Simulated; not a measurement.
# Sr3CaF8: the cell at several levels of theory, part 2 of 3

The system is Sr3CaF8 (fluorite host), a generated structure that needn't be the ground state.

Plane waves. Earlier steps stand in the parts before.

### 3 Relaxing with r2SCAN

Start: the result of step 2.

The input, input.yaml:

```yaml
crystal:
  lattice:
    - [4.0763828723, -5.7774167279, 0.0]
    - [4.0763828723, 5.7774167279, 0.0]
    - [0.0, 0.0, 4.0858557554]
  atoms:
    - { symbol: Ca, position: [0.0, 0.0, 0.0] }
    - { symbol: F, position: [0.3743574637, 0.6256425363, 0.5] }
    - { symbol: F, position: [0.118802655, 0.881197345, 0.5] }
    - { symbol: Sr, position: [0.5, 0.0, 0.5] }
    - { symbol: F, position: [0.8805424883, 0.6363659508, 0.0] }
    - { symbol: F, position: [0.6363659508, 0.8805424883, 0.0] }
    - { symbol: Sr, position: [0.0, 0.5, 0.5] }
    - { symbol: F, position: [0.3636340492, 0.1194575117, 0.0] }
    - { symbol: F, position: [0.1194575117, 0.3636340492, 0.0] }
    - { symbol: Sr, position: [0.5, 0.5, 0.0] }
    - { symbol: F, position: [0.881197345, 0.118802655, 0.5] }
    - { symbol: F, position: [0.6256425363, 0.3743574637, 0.5] }
kpoints:
  mp_grid: { grid: [4, 4, 6] }
hamiltonian:
  xc: r2scan
scf:
  occupations: { method: fermi_dirac, width: 0.02 }
relax:
  f_tol: 0.005
  cell: {}
```

Standard output:

```text
Engine: dft, x86_64-unknown-linux-gnu
Pseudopotentials: kind: paw
Pseudopotential: Ca, paw, valence charge 10, recommended cutoff 500 eV (meta_gga), Ca.paw
Pseudopotential: F, paw, valence charge 7, recommended cutoff 500 eV (meta_gga), F.paw
Pseudopotential: Sr, paw, valence charge 10, recommended cutoff 500 eV (meta_gga), Sr.paw
Functional definition: r2SCAN
  parameter k0 = 0.174
  parameter k1 = 0.065
  parameter a1 = 4.9479
  exchange = r2scan_x(k0 = k0, k1 = k1, a1 = a1)
  correlation = r2scan_c
Crystal: 12 atoms, lattice volume = 192.452 Å³
Basis set: ecut = 500 eV, 4909 PW (Γ), exchange–correlation on 216×216×120 points (64 copies of the dense FFT grid, shifted against one another)
Bands: 60, of which v1, the nominal top of the filled ones, is band 48 counted from 1 (47 counted from 0)
Symmetry: 8 space group operations
Space group: Cmmm (ITA 65), of the structure as read, at distance tolerance 5.8e-5 Å
k-points: 28 of 96
Non-local potential: Ca, projectors of the file, l = 0: 3, l = 1: 2, l = 2: 2
Non-local potential: F, projectors of the file, l = 0: 2, l = 1: 2, l = 2: 1
Non-local potential: Sr, projectors of the file, l = 0: 3, l = 1: 2, l = 2: 2
PAW form: soft (Blöchl's): semilocal exchange-correlation on the pseudo side does not see the compensation charge
PAW frozen core: Ca, regenerated for the run's functional (the file was generated under x = pbe(κ = 0.804, μ = 0.2195149727645171), c = pbe(β = 0.06672455060314922))
PAW frozen core: F, regenerated for the run's functional (the file was generated under x = pbe(κ = 0.804, μ = 0.2195149727645171), c = pbe(β = 0.06672455060314922))
PAW frozen core: Sr, regenerated for the run's functional (the file was generated under x = pbe(κ = 0.804, μ = 0.2195149727645171), c = pbe(β = 0.06672455060314922))
PAW one-centre angular grid: Ca, 302 points (default); XC on 160 Gauss nodes
PAW one-centre angular grid: F, 302 points (default); XC on 160 Gauss nodes
PAW one-centre angular grid: Sr, 302 points (default); XC on 160 Gauss nodes
Initial density: superposition of atomic densities (neutral atoms: chi_scale 0, normalization atom), corrected by the library's trained network
Initial wavefunctions: pseudopotential atomic-orbital guess
Functional: x = r2scan, c = r2scan; τ floored in thin density (d = 2e-4 eV/Å³)
SCF iter   1: F=—  HF=-18992.285855 eV  |F-HF|=—  |Δ(HF+E_count)|=         —  Δρ=8.58e-3  dr2=1.41e-1  dr2_τ=2.62e-1  ethr=1.77e-3  ⟨swp⟩=12.4  Hψ=9962  notcnv=0  defer=1
preconditioner: auto → Resta (q_TF=auto, 2.430 Å⁻¹)  ε∞=2.9  [insulator: Δε(μ)=7.636 eV  Ē_g=18.379 eV  σ=0.020 eV  W_gap=1.00  n_scr=48 (ndim 8)  ℏωp=25.1 eV  f_vac=0.128  D(μ)=0.00/eV (n_scr^D=0)  ε∞_Penn≈2.9]
SCF iter   2: F=—  HF=-18992.592069 eV  |F-HF|=—  |Δ(HF+E_count)|=   3.06e-1  Δρ=3.97e-3  dr2=1.17e-2  dr2_τ=3.59e-3  ethr=1.46e-4  ⟨swp⟩=3.1  Hψ=3391  notcnv=0  defer=224
SCF iter   3: F=—  HF=-18992.591053 eV  |F-HF|=—  |Δ(HF+E_count)|=   1.02e-3  Δρ=1.62e-3  dr2=3.10e-3  dr2_τ=4.47e-4  ethr=1.22e-5  ⟨swp⟩=2.6  Hψ=2691  notcnv=0  defer=84
automatic band count: iteration 3 solves 55 bands in place of 60: the levels show a gap, and the empty bands left out lie too high to hold charge; the band table lists the bands solved (type scf.n_extra_bands for more)
SCF iter   4: F=—  HF=-18992.590262 eV  |F-HF|=—  |Δ(HF+E_count)|=   7.91e-4  Δρ=2.78e-4  dr2=7.23e-5  dr2_τ=1.32e-5  ethr=3.23e-6  ⟨swp⟩=3.0  Hψ=2626  notcnv=0  defer=84
SCF iter   5: F=—  HF=-18992.590638 eV  |F-HF|=—  |Δ(HF+E_count)|=   3.76e-4  Δρ=3.64e-5  dr2=1.85e-6  dr2_τ=5.27e-7  ethr=7.53e-8  ⟨swp⟩=2.0  Hψ=2854  notcnv=0  defer=84
SCF iter   6: F=—  HF=-18992.590639 eV  |F-HF|=—  |Δ(HF+E_count)|=   1.22e-6  Δρ=1.55e-5  dr2=2.57e-7  dr2_τ=3.25e-8  ethr=1.93e-9  ⟨swp⟩=2.1  Hψ=2785  notcnv=0  defer=84
SCF iter   7: F=-18992.590639 eV  HF=-18992.590639 eV  |F-HF|=1.67e-8  |Δ(HF+E_count)|=   8.55e-9  Δρ=5.93e-6  dr2=3.99e-8  dr2_τ=5.48e-9  ethr=1.04e-10  ⟨swp⟩=5.0  Hψ=6243  notcnv=0
SCF 1 converged in 7 iterations: F = -18992.590639 eV  dr2 = 3.99e-8
relax step   1: F+E_penalty+E_count = -18992.59063874 eV  Δ(F+E_penalty+E_count) = +0.000e0 eV  max|allowed force component| = 1.759e-2 eV/Å  Δτ_max = 0.0000 Å  P = -2.521 GPa  Ω = 192.452 Å³  (7 SCF iters, dr2 threshold 1.00e-7 eV, accepted)
Crystal: 12 atoms, lattice volume = 183.013 Å³
Basis set: ecut = 500 eV, 4701 PW (Γ), exchange–correlation on 216×216×120 points (64 copies of the dense FFT grid, shifted against one another)
Initial density: handed on by an earlier stage of this run
Initial wavefunctions: those handed on with the density
iter 1 solved again at ethr=2.78e-5 eV; its pass at ethr=3.10e-3 eV (dr2=2.67e-2 eV) is discarded
SCF iter   1: F=—  HF=-18992.523932 eV  |F-HF|=—  |Δ(HF+E_count)|=         —  Δρ=2.87e-3  dr2=2.69e-2  dr2_τ=1.92e-1  ethr=2.78e-5  ⟨swp⟩=3.0  Hψ=8775  notcnv=0
automatic band count: iteration 1 solves 55 bands in place of 60: the levels show a gap, and the empty bands left out lie too high to hold charge; the band table lists the bands solved (type scf.n_extra_bands for more)
preconditioner: auto → Resta (q_TF=auto, 2.450 Å⁻¹)  ε∞=3.1  [insulator: Δε(μ)=7.632 eV  Ē_g=17.763 eV  σ=0.020 eV  W_gap=1.00  n_scr=48 (ndim 8)  ℏωp=25.7 eV  f_vac=0.115  D(μ)=0.00/eV (n_scr^D=0)  ε∞_Penn≈3.1]
SCF iter   2: F=—  HF=-18992.640082 eV  |F-HF|=—  |Δ(HF+E_count)|=   1.16e-1  Δρ=1.66e-3  dr2=8.40e-3  dr2_τ=4.02e-4  ethr=2.78e-5  ⟨swp⟩=4.4  Hψ=3465  notcnv=0
SCF iter   3: F=—  HF=-18992.638095 eV  |F-HF|=—  |Δ(HF+E_count)|=   1.99e-3  Δρ=6.36e-4  dr2=8.19e-4  dr2_τ=6.35e-5  ethr=8.75e-6  ⟨swp⟩=3.4  Hψ=2937  notcnv=0
SCF iter   4: F=—  HF=-18992.638630 eV  |F-HF|=—  |Δ(HF+E_count)|=   5.36e-4  Δρ=2.61e-4  dr2=1.15e-4  dr2_τ=1.08e-5  ethr=8.53e-7  ⟨swp⟩=2.0  Hψ=2609  notcnv=0
SCF iter   5: F=—  HF=-18992.638690 eV  |F-HF|=—  |Δ(HF+E_count)|=   6.03e-5  Δρ=1.24e-4  dr2=1.60e-5  dr2_τ=1.94e-6  ethr=1.20e-7  ⟨swp⟩=2.0  Hψ=2674  notcnv=0
SCF iter   6: F=—  HF=-18992.638695 eV  |F-HF|=—  |Δ(HF+E_count)|=   4.59e-6  Δρ=4.39e-5  dr2=2.01e-6  dr2_τ=2.32e-7  ethr=1.66e-8  ⟨swp⟩=2.0  Hψ=2665  notcnv=0
SCF iter   7: F=-18992.638696 eV  HF=-18992.638696 eV  |F-HF|=2.65e-8  |Δ(HF+E_count)|=   5.60e-7  Δρ=1.48e-5  dr2=2.63e-7  dr2_τ=3.79e-8  ethr=1.25e-9  ⟨swp⟩=5.0  Hψ=6100  notcnv=0
SCF 2 converged in 7 iterations: F = -18992.638696 eV  dr2 = 2.63e-7
relax step   2: F+E_penalty+E_count = -18992.63869555 eV  Δ(F+E_penalty+E_count) = -4.806e-2 eV  max|allowed force component| = 9.178e-2 eV/Å  Δτ_max = 0.0068 Å  P = +1.195 GPa  Ω = 183.013 Å³  energy of the carried Pulay correction = +5.549e-3 eV  (7 SCF iters, dr2 threshold 1.20e-6 eV, accepted)
Crystal: 12 atoms, lattice volume = 185.830 Å³
Basis set: ecut = 500 eV, 4745 PW (Γ), exchange–correlation on 216×216×120 points (64 copies of the dense FFT grid, shifted against one another)
iter 1 solved again at ethr=4.87e-6 eV; its pass at ethr=3.10e-3 eV (dr2=4.68e-3 eV) is discarded
SCF iter   1: F=—  HF=-18992.605481 eV  |F-HF|=—  |Δ(HF+E_count)|=         —  Δρ=1.86e-3  dr2=4.75e-3  dr2_τ=8.77e-2  ethr=4.87e-6  ⟨swp⟩=3.1  Hψ=8615  notcnv=0
automatic band count: iteration 1 solves 55 bands in place of 60: the levels show a gap, and the empty bands left out lie too high to hold charge; the band table lists the bands solved (type scf.n_extra_bands for more)
preconditioner: auto → Resta (q_TF=auto, 2.444 Å⁻¹)  ε∞=3.1  [insulator: Δε(μ)=7.497 eV  Ē_g=17.691 eV  σ=0.020 eV  W_gap=1.00  n_scr=48 (ndim 8)  ℏωp=25.6 eV  f_vac=0.130  D(μ)=0.00/eV (n_scr^D=0)  ε∞_Penn≈3.1]
SCF iter   2: F=—  HF=-18992.649018 eV  |F-HF|=—  |Δ(HF+E_count)|=   4.35e-2  Δρ=8.65e-4  dr2=1.09e-3  dr2_τ=1.21e-4  ethr=4.87e-6  ⟨swp⟩=3.3  Hψ=3282  notcnv=0
SCF iter   3: F=—  HF=-18992.649179 eV  |F-HF|=—  |Δ(HF+E_count)|=   1.61e-4  Δρ=3.45e-4  dr2=2.54e-4  dr2_τ=2.00e-5  ethr=1.14e-6  ⟨swp⟩=2.1  Hψ=2633  notcnv=0
SCF iter   4: F=—  HF=-18992.649174 eV  |F-HF|=—  |Δ(HF+E_count)|=   5.68e-6  Δρ=1.01e-4  dr2=2.34e-5  dr2_τ=1.74e-6  ethr=2.65e-7  ⟨swp⟩=2.0  Hψ=2464  notcnv=0
SCF iter   5: F=—  HF=-18992.649188 eV  |F-HF|=—  |Δ(HF+E_count)|=   1.44e-5  Δρ=3.56e-5  dr2=2.21e-6  dr2_τ=2.61e-7  ethr=2.44e-8  ⟨swp⟩=2.9  Hψ=3050  notcnv=0
SCF iter   6: F=-18992.649190 eV  HF=-18992.649190 eV  |F-HF|=4.62e-8  |Δ(HF+E_count)|=   1.86e-6  Δρ=2.00e-5  dr2=4.24e-7  dr2_τ=4.56e-8  ethr=1.25e-9  ⟨swp⟩=5.0  Hψ=6320  notcnv=0
SCF 3 converged in 6 iterations: F = -18992.649190 eV  dr2 = 4.24e-7
relax step   3: F+E_penalty+E_count = -18992.64918992 eV  Δ(F+E_penalty+E_count) = -1.049e-2 eV  max|allowed force component| = 3.547e-2 eV/Å  Δτ_max = 0.0140 Å  P = -0.058 GPa  Ω = 185.830 Å³  energy of the carried Pulay correction = +3.844e-3 eV  (6 SCF iters, dr2 threshold 1.20e-6 eV, accepted)
[... 10 lines left out ...]
relax step   4: F+E_penalty+E_count = -18992.64953329 eV  Δ(F+E_penalty+E_count) = -3.434e-4 eV  max|allowed force component| = 8.798e-3 eV/Å  Δτ_max = 0.0051 Å  P = -0.034 GPa  Ω = 185.797 Å³  energy of the carried Pulay correction = +3.863e-3 eV  (5 SCF iters, dr2 threshold 7.86e-8 eV, accepted)
[... 10 lines left out ...]
relax step   5: F+E_penalty+E_count = -18992.64962300 eV  Δ(F+E_penalty+E_count) = -8.970e-5 eV  max|allowed force component| = 5.136e-5 eV/Å  Δτ_max = 0.0011 Å  P = -0.001 GPa  Ω = 185.712 Å³  energy of the carried Pulay correction = +3.914e-3 eV  (5 SCF iters, dr2 threshold 4.84e-9 eV, accepted)
Initial wavefunctions: pseudopotential atomic-orbital guess (no wavefunctions were taken with the density)
iter 1 solved again at ethr=4.33e-7 eV; its pass at ethr=3.10e-3 eV (dr2=4.16e-4 eV) is discarded
SCF iter   1: F=—  HF=-18992.644790 eV  |F-HF|=—  |Δ(HF+E_count)|=         —  Δρ=1.48e-4  dr2=4.02e-6  dr2_τ=1.51e-5  ethr=4.33e-7  ⟨swp⟩=4.1  Hψ=15143  notcnv=0
preconditioner: auto → Resta (q_TF=auto, 2.444 Å⁻¹)  ε∞=2.9  [insulator: Δε(μ)=7.520 eV  Ē_g=18.307 eV  σ=0.020 eV  W_gap=1.00  n_scr=48 (ndim 8)  ℏωp=25.6 eV  f_vac=0.127  D(μ)=0.00/eV (n_scr^D=0)  ε∞_Penn≈2.9]
SCF iter   2: F=—  HF=-18992.645091 eV  |F-HF|=—  |Δ(HF+E_count)|=   3.01e-4  Δρ=7.44e-5  dr2=1.17e-6  dr2_τ=1.98e-6  ethr=4.19e-9  ⟨swp⟩=2.2  Hψ=2918  notcnv=0
SCF iter   3: F=—  HF=-18992.645093 eV  |F-HF|=—  |Δ(HF+E_count)|=   2.36e-6  Δρ=1.95e-5  dr2=2.20e-7  dr2_τ=8.78e-8  ethr=1.22e-9  ⟨swp⟩=2.0  Hψ=2912  notcnv=0
SCF iter   4: F=—  HF=-18992.645093 eV  |F-HF|=—  |Δ(HF+E_count)|=   6.00e-9  Δρ=1.86e-6  dr2=3.56e-9  dr2_τ=6.53e-10  ethr=2.29e-10  ⟨swp⟩=2.0  Hψ=2912  notcnv=0
SCF iter   5: F=—  HF=-18992.645093 eV  |F-HF|=—  |Δ(HF+E_count)|=   2.03e-9  Δρ=7.97e-7  dr2=6.85e-10  dr2_τ=1.41e-10  ethr=3.71e-12  ⟨swp⟩=2.0  Hψ=2996  notcnv=0
SCF iter   6: F=-18992.645093 eV  HF=-18992.645093 eV  |F-HF|=4.00e-11  |Δ(HF+E_count)|=  6.18e-11  Δρ=2.26e-7  dr2=5.61e-11  dr2_τ=6.85e-12  ethr=1.00e-12  ⟨swp⟩=5.4  Hψ=7216  notcnv=0
SCF 6 converged in 6 iterations: F = -18992.645093 eV  dr2 = 5.61e-11
relax step   6: F+E_penalty+E_count = -18992.64509321 eV  Δ(F+E_penalty+E_count) = +4.530e-3 eV  max|allowed force component| = 1.365e-4 eV/Å  Δτ_max = 0.0000 Å  P = +0.024 GPa  Ω = 185.712 Å³  stress off target by 2.44e-2 GPa  SCF on the basis re-selected at this cell (its energy is not comparable with the rows above)  (6 SCF iters)
basis re-selected at this cell: Δ(F+E_penalty+E_count) = +4.530e-3 eV, ΔP = +0.025 GPa vs the last step (what re-selecting the basis moved, of the pressure what is left beyond the Pulay correction that the steps carried, after the strain that the cell walked since its last selection, with what the two solves' SCF thresholds leave and, on support functions, any second-order correction that the steps lacked; it is no measure of the basis error at this ecutwfc). This SCF's stress stands 2.44e-2 GPa from its target on what of the cell is left free (relax.cell.stress_tol is 5.00e-2 GPa) and its largest allowed force component is 1.37e-4 eV/Å (relax.f_tol is 5.00e-3 eV/Å): within both
SCF converged after 6 iterations
Free energy (F): -18992.645093 eV
Harris-Foulkes:  -18992.645093 eV  (|F-HF|=4.00e-11)
Internal energy: -18992.645093 eV  (E = F + TS)
E sigma→0 (E₀):  -18992.645093 eV
Fermi energy:    6.557756 eV
--- Per-component energies (eV) ---
  E_band       = -698.512229
  E_kinetic    = 2691.278364
  E_local      = -7221.260771  (includes V_loc(G=0)·N_el)
  E_nonlocal   = 1249.866455
  E_hartree    = 2441.909470
  E_xc         = -1270.837947
  E_vxc        = -1670.300157  (∫ρ·V_xc dr)
  E_paw        = -10634.948329  (= ΣΔE_a)
  E_vpaw       = -741.252376  (= ΣTr[D̂ρ^β])
  E_aug_tail   = 0.008239  (compensation charges beyond the density's cutoff)
  E_vtau       = 109.328636  (kinetic-family band-sum trace: ∫τ·v_τ [+ j·A + Jᵃ·Aᵃ] dr)
  E_ewald      = -6247.750667
  E_core_change = -0.909907  (= ΣΔE_core)
  E_smearing   = -0.000000  (= −TS)
  E_closure    = 0.000000  (closes the sum)
  Σ components = -18992.645093   (vs F -18992.645093, Δ=0.00e0)
--- Forces (eV/Å), atoms counted from 1 ---
  atom   1  Ca     0.00000000     0.00000000     0.00000000
  atom   2  F      0.00000000    -0.00007066    -0.00000000
  atom   3  F      0.00000000     0.00013654     0.00000000
  atom   4  Sr     0.00000000     0.00000000     0.00000000
  atom   5  F      0.00006607     0.00009604    -0.00000000
  atom   6  F      0.00006607    -0.00009604    -0.00000000
  atom   7  Sr    -0.00000000    -0.00000000     0.00000000
  atom   8  F     -0.00006607     0.00009604     0.00000000
  atom   9  F     -0.00006607    -0.00009604     0.00000000
  atom  10  Sr     0.00000000    -0.00000000     0.00000000
  atom  11  F      0.00000000    -0.00013654    -0.00000000
  atom  12  F      0.00000000     0.00007066     0.00000000
  max |Σ_I F_I| component: 2.71e-20 eV/Å
--- Stress (GPa, compression-positive) ---
        0.023990       0.000000      -0.000000
        0.000000       0.023778       0.000000
       -0.000000       0.000000       0.024358
  P = ⅓ Tr σ = 0.0240 GPa (0.240 kbar)
--- Band table (eV; the first three rows and the last of 28) ---
  k-point 0: bands = ["-34.5866", "-28.2624", "-28.1276", "-28.1123", "-18.2696", "-18.0968", "-18.0641", "-17.9840", "-17.8935", "-17.7762", "-17.5590", "-17.4185", "-14.6930", "-14.5696", "-14.5182", "-9.7395", "-9.6835", "-9.6041", "-9.5517", "-9.5513", "-9.5326", "-9.4143", "-9.4137", "-9.2317", "0.4679", "0.8143", "0.8197", "0.8218", "1.3584", "1.3732", "1.3919", "1.4439", "1.5389", "1.5508", "1.6279", "1.7014", "1.7603", "1.8122", "1.9896", "2.0633", "2.1030", "2.2007", "2.4237", "2.4432", "2.5532", "2.5863", "2.5903", "2.7827", "10.3030", "11.4202", "12.8548", "12.8695", "13.3236", "13.3805", "13.4245", "13.5716", "13.6033", "13.6726", "13.6732", "13.7954"]
  k-point 1: bands = ["-34.5851", "-28.2532", "-28.1238", "-28.1061", "-18.2394", "-18.1294", "-18.0530", "-17.9551", "-17.9231", "-17.8102", "-17.6268", "-17.4407", "-14.6227", "-14.5675", "-14.5522", "-9.6948", "-9.6652", "-9.6363", "-9.5741", "-9.5206", "-9.5132", "-9.4503", "-9.4212", "-9.2879", "0.5960", "0.8771", "0.8986", "0.9851", "1.2691", "1.2804", "1.2807", "1.4355", "1.4561", "1.5385", "1.5716", "1.6311", "1.8977", "1.9940", "2.0409", "2.0899", "2.1104", "2.1995", "2.4507", "2.4837", "2.4887", "2.5232", "2.5619", "2.7602", "10.7436", "11.5667", "12.3838", "12.4403", "12.9428", "13.1794", "13.4640", "13.5230", "13.7074", "13.9370", "14.0449", "14.1114"]
  k-point 2: bands = ["-34.5820", "-28.2343", "-28.1168", "-28.0936", "-18.1948", "-18.1782", "-18.0305", "-17.9761", "-17.8804", "-17.8776", "-17.7591", "-17.5021", "-14.6204", "-14.5633", "-14.4894", "-9.7082", "-9.6449", "-9.6190", "-9.6012", "-9.5061", "-9.4797", "-9.4588", "-9.4237", "-9.4009", "0.8744", "0.9085", "0.9937", "1.0799", "1.1050", "1.2360", "1.2706", "1.3458", "1.4528", "1.6572", "1.7042", "1.8170", "1.8278", "1.8996", "1.9762", "2.0072", "2.1032", "2.2014", "2.4427", "2.5183", "2.5435", "2.5774", "2.5954", "2.7297", "11.6094", "11.7673", "11.9591", "11.9879", "13.0759", "13.1209", "13.6454", "13.6665", "13.6762", "13.8824", "13.9078", "14.2829"]
  k-point 27: bands = ["-34.5804", "-28.2245", "-28.1133", "-28.0874", "-18.3314", "-18.1702", "-18.0385", "-17.9918", "-17.8928", "-17.8312", "-17.7405", "-17.4713", "-14.6614", "-14.5771", "-14.4381", "-9.7481", "-9.7271", "-9.7012", "-9.6808", "-9.5425", "-9.4579", "-9.4472", "-9.3130", "-9.2551", "0.4326", "0.5040", "1.3012", "1.3385", "1.3736", "1.3936", "1.4400", "1.5400", "1.5603", "1.5630", "1.6627", "1.7223", "1.7425", "1.7858", "2.0779", "2.1379", "2.1389", "2.1871", "2.3548", "2.3955", "2.4597", "2.4910", "2.7207", "2.7725", "11.2098", "11.5562", "12.9321", "13.1057", "13.1977", "13.3170", "13.3417", "13.6692", "13.6901", "13.7628", "13.8052", "13.8564"]
--- Relaxed structure (5 steps of the walk, 5 accepted, 1 SCFs on fresh bases) ---
  F+E_penalty+E_count = -18992.64509321 eV   max|allowed force component| = 1.365e-4 eV/Å   (the final SCF, on the basis selected at the relaxed cell)
  cell:  # Å, volume = 185.7121 Å³
    - [4.0283626306076235, -5.710786593575451, -1.2639783876642352e-33]
    - [4.0283626306076235, 5.710786593575451, 1.0005172262370698e-33]
    - [-1.3203670220189395e-34, 8.00738710127615e-34, 4.036321384250758]
  atoms:
    - { symbol: Ca, position: [-1.5644357484947078e-20, -1.095280491245465e-20, 0.0] }
    - { symbol: F, position: [0.3743796087506086, 0.6256203912493914, 0.49999999999999994] }
    - { symbol: F, position: [0.11838779824189744, 0.8816122017581025, 0.49999999999999994] }
    - { symbol: Sr, position: [0.5, 2.7755575615628914e-17, 0.49999999999999994] }
    - { symbol: F, position: [0.8807305690776107, 0.6369833226032257, 0.0] }
    - { symbol: F, position: [0.6369833226032257, 0.8807305690776107, -1.870935297064537e-50] }
    - { symbol: Sr, position: [2.7755575615628914e-17, 0.5, 0.49999999999999994] }
    - { symbol: F, position: [0.36301667739677446, 0.11926943092238942, 0.0] }
    - { symbol: F, position: [0.11926943092238942, 0.36301667739677446, -2.1382117680737565e-50] }
    - { symbol: Sr, position: [0.5, 0.5, -1.6036588260553174e-50] }
    - { symbol: F, position: [0.8816122017581025, 0.11838779824189744, 0.49999999999999994] }
    - { symbol: F, position: [0.6256203912493914, 0.3743796087506086, 0.49999999999999994] }
```

Run time: 12 s. Hardware: 1 × NVIDIA H100 80GB HBM3 with 2 threads of AMD EPYC 7R13 (Zen 3), shared host; peak host memory 1.3 GiB.

The steps:

| step | energy change (meV/atom) | largest force (eV/Å) | pressure (GPa) | volume (Å³/atom) |
| --- | --- | --- | --- | --- |
| 1 | 0.0 | 0.0176 | -2.52 | 16.038 |
| 2 | -4.0 | 0.0918 | 1.19 | 15.251 |
| 3 | -4.9 | 0.0355 | -0.06 | 15.486 |
| 4 | -4.9 | 0.0088 | -0.03 | 15.483 |
| 5 | -4.9 | 0.0001 | 0.00 | 15.476 |
| 6 | -4.5 | 0.0001 | 0.02 | 15.476 |

Step 6 solves the same cell on a plane-wave basis chosen anew, so the energy can jump there without a move.

The table lists every geometry solved, with passes on a fresh basis, whose energies don't compare exactly with the rows above.

|  | before | after | change |
| --- | --- | --- | --- |
| a (Å) | 8.153 | 8.057 | -1.18 % |
| b (Å) | 11.555 | 11.422 | -1.15 % |
| c (Å) | 4.086 | 4.036 | -1.21 % |
| volume (Å³/atom) | 16.038 | 15.476 | -3.50 % |
| shortest distance (Å) | 2.422 | 2.390 | -1.34 % |
| space group | Cmmm | Cmmm | same |

(Continued in part 3 of 3.)
